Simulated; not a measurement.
# C2H7BO: molecular dynamics, part 2 of 2

Purpose: to follow the molecule's vibrations and see whether its bonds hold. The start is relaxed first. Runs: 40 steps of 4 fs under a Langevin thermostat at 500 K; 40 steps of 2.5 fs at constant energy, with velocities drawn for 500 K. SMILES of the start: CB(C)O.

RHF/def2-SVP. The steps go on from the part before.

### Step 8. Snapshots as a file

Extended XYZ, with forces in eV/Å:

```xyz
11
time_fs=12.5 T=278 dE=0.4268
B    -0.065   -0.202   -0.052   -0.503    0.575   -1.035
C     0.060   -0.068    1.486    1.474   -0.485    2.902
H    -0.750   -0.521    2.103    0.258    0.490   -0.730
H     1.042   -0.550    1.971   -1.960    1.462   -1.260
H     0.022    1.050    1.662    0.272   -1.158    0.198
O     1.022   -0.524   -0.799   -0.684    0.218   -0.512
H     1.831   -0.591   -0.332    0.310   -0.229    0.341
C    -1.456    0.118   -0.835    1.355   -0.752    1.412
H    -2.044   -0.759   -0.604   -0.699   -0.366   -0.093
H    -2.042    0.996   -0.600    0.077    0.274    0.489
H    -1.245    0.121   -1.863    0.100   -0.029   -1.713
11
time_fs=25.0 T=249 dE=0.4631
B    -0.097   -0.175   -0.095    1.567   -0.962    1.262
C     0.072   -0.072    1.536   -2.484    0.913   -1.822
H    -0.854   -0.464    2.023    1.203   -0.086    0.078
H     1.008   -0.436    1.829    1.232   -1.589    0.928
H     0.163    0.962    1.841   -0.413    0.741   -0.068
O     1.015   -0.503   -0.803   -0.097    0.016    0.041
H     1.752   -0.697   -0.245    0.088    0.101   -0.182
C    -1.418    0.056   -0.844   -2.078    0.935   -2.163
H    -2.287   -0.595   -0.610    0.758    0.079    0.269
H    -1.732    1.051   -0.458   -0.119   -0.263   -0.585
H    -1.391    0.080   -2.009    0.345    0.115    2.242
11
time_fs=37.5 T=307 dE=0.8967
B    -0.056   -0.218   -0.051   -1.519    1.063   -0.706
C     0.065   -0.051    1.514   -3.600    2.507   -2.447
H    -0.679   -0.532    2.062   -2.710   -0.487    0.552
H     0.757   -0.610    1.880    6.209   -3.053    2.289
H     0.089    0.957    1.891    0.328    0.573   -0.059
O     1.016   -0.487   -0.813    0.916   -0.621    0.047
H     1.818   -0.709   -0.348   -0.487    0.294   -0.239
C    -1.452    0.073   -0.859    0.623    0.573    3.554
H    -2.249   -0.582   -0.443    0.285    0.490   -0.592
H    -1.726    1.139   -0.678   -0.064   -0.713    0.096
H    -1.301   -0.017   -1.875    0.020   -0.627   -2.494
11
time_fs=50.0 T=6558 dE=4.0618
B    -0.070   -0.177   -0.069    1.607   -0.980   -0.002
C    -0.018   -0.098    1.524    4.293    1.113   -0.943
H    -0.943   -0.370    1.948   -0.529   -0.899    1.556
H     1.665   -0.718    2.256   -4.034    1.085   -1.511
H     0.178    0.984    1.660   -0.088   -0.568    0.632
O     1.022   -0.496   -0.833   -0.837    0.663    0.317
H     1.839   -0.541   -0.365    0.030   -0.260    0.252
C    -1.419    0.095   -0.815    0.492   -1.457   -2.037
H    -2.216   -0.475   -0.419   -0.991   -0.947    0.885
H    -1.821    1.066   -0.858   -0.063    1.751    0.094
H    -1.334   -0.273   -1.870    0.120    0.499    0.757
11
time_fs=62.5 T=1660 dE=9.5218
B    -0.046   -0.204   -0.133   -2.917    0.492    0.940
C    -0.267    0.046    1.410    2.034   -2.033    3.328
H    -0.611   -0.654    2.262   -0.095    0.821   -2.247
H     4.051   -1.735    3.344   -0.438    0.183   -0.255
H     0.173    0.866    1.962   -0.110    0.882   -0.435
O     1.022   -0.473   -0.819    1.615   -0.527   -0.406
H     1.794   -0.685   -0.322    0.404    0.030    0.040
C    -1.431    0.064   -0.825   -0.562   -0.190   -1.033
H    -2.274   -0.414   -0.234    0.843    0.784   -0.946
H    -1.527    1.188   -0.817   -0.373   -1.128   -0.239
H    -1.394   -0.333   -1.890   -0.401    0.686    1.253
11
time_fs=75.0 T=1172 dE=10.0869
B    -0.141   -0.207   -0.139    2.285    1.081   -0.491
C    -0.260    0.104    1.445    1.219    1.577   -2.399
H    -0.577   -0.788    1.832   -1.006   -2.053    2.390
H     5.542   -2.395    3.935   -0.163    0.070   -0.081
H    -0.195    1.042    2.021   -0.047   -0.818   -0.313
O     1.072   -0.469   -0.778   -2.437   -0.089    0.477
H     1.839   -0.757   -0.314    0.031    0.270    0.426
C    -1.493    0.038   -0.910   -0.326    1.996    2.084
H    -2.377   -0.190   -0.289    0.302   -0.228   -0.404
H    -1.530    1.162   -0.963    0.137   -0.711    0.065
H    -1.625   -0.265   -1.899    0.005   -1.095   -1.756
11
time_fs=87.5 T=1009 dE=10.2792
B    -0.106   -0.107   -0.148   -2.722   -1.097    0.134
C    -0.212    0.041    1.418   -1.882   -0.281    1.554
H    -0.586   -0.679    2.242    1.151    0.984   -1.839
H     6.771   -2.945    4.393   -0.105    0.048   -0.048
H    -0.470    1.058    1.689    0.288    0.283    0.461
O     1.015   -0.488   -0.710    1.077    0.370   -0.608
H     1.717   -0.427   -0.075    0.297   -0.405   -0.353
C    -1.557    0.081   -0.991    2.597   -2.539   -0.517
H    -2.439   -0.219   -0.483   -0.781   -0.152    1.033
H    -1.646    1.094   -1.249   -0.244    1.647   -0.727
H    -1.545   -0.589   -1.911    0.325    1.144    0.911
11
time_fs=100.0 T=877 dE=10.4023
B    -0.250   -0.118   -0.148    2.440    0.555    0.170
C    -0.296    0.065    1.403    0.997    2.365    1.151
H     0.030   -0.639    2.128   -0.029   -1.105    0.486
H     7.841   -3.422    4.776   -0.076    0.034   -0.034
H    -0.258    1.089    1.884   -0.661   -1.187   -0.895
O     0.979   -0.474   -0.675   -0.951    0.338    0.065
H     1.773   -0.453   -0.150   -0.629   -0.137   -0.009
C    -1.480    0.092   -1.038   -2.049    0.467   -0.405
H    -2.378   -0.197   -0.392    0.886    0.447   -1.418
H    -1.707    1.034   -1.647    0.642   -1.010    1.470
H    -1.281   -0.637   -1.804   -0.568   -0.766   -0.581
```

Reading of run 2. The temperature runs away to 6558 K: the integration has become unstable, and nothing after that is physical.

### Step 9. What came out

What follows sums up all 2 parts.

```
                                 quantity                                      value
                  relaxation of the start                   15 moves, 0.765 eV lower
                            run 1: length                           40 steps of 4 fs
  run 1: temperature, first and last step                            455 and 10544 K
          run 1: temperature, second half        mean 24343 K, from 10544 to 49049 K
     run 1: potential energy, second half  +6394 meV/atom from this run's first step
            run 1: bonds formed or broken                                          9
                            run 2: length                         40 steps of 2.5 fs
  run 2: temperature, first and last step                              500 and 877 K
          run 2: temperature, second half            mean 1737 K, from 877 to 6558 K
     run 2: potential energy, second half   +857 meV/atom from this run's first step
run 2: largest change of the total energy                           1009.97 meV/atom
            run 2: bonds formed or broken                                          1
```

**Reading.** Mean temperatures of the second halves: none that means anything (unstable run), none that means anything (unstable run). Bonds changed in run 1 (an artefact of the unstable or too long step), run 2 (an artefact of the unstable or too long step). A run of 100 fs with 11 atoms shows the motion but fixes no equilibrium value. The nuclei move classically, without zero-point motion, which matters most for hydrogen.

Run times: 3 timed runs behind this (inputs of 11 atoms) took 19 s to 2 min of wall time each, on one thread of Intel Xeon 6975P-C (Granite Rapids). Launch command: `dft run input.yaml --threads 1 --pin off --max-ram 2048MiB --backend cpu --events-out ev --progress --plain --runs-dir out`. The hosts were shared with other jobs. The program was a development build.
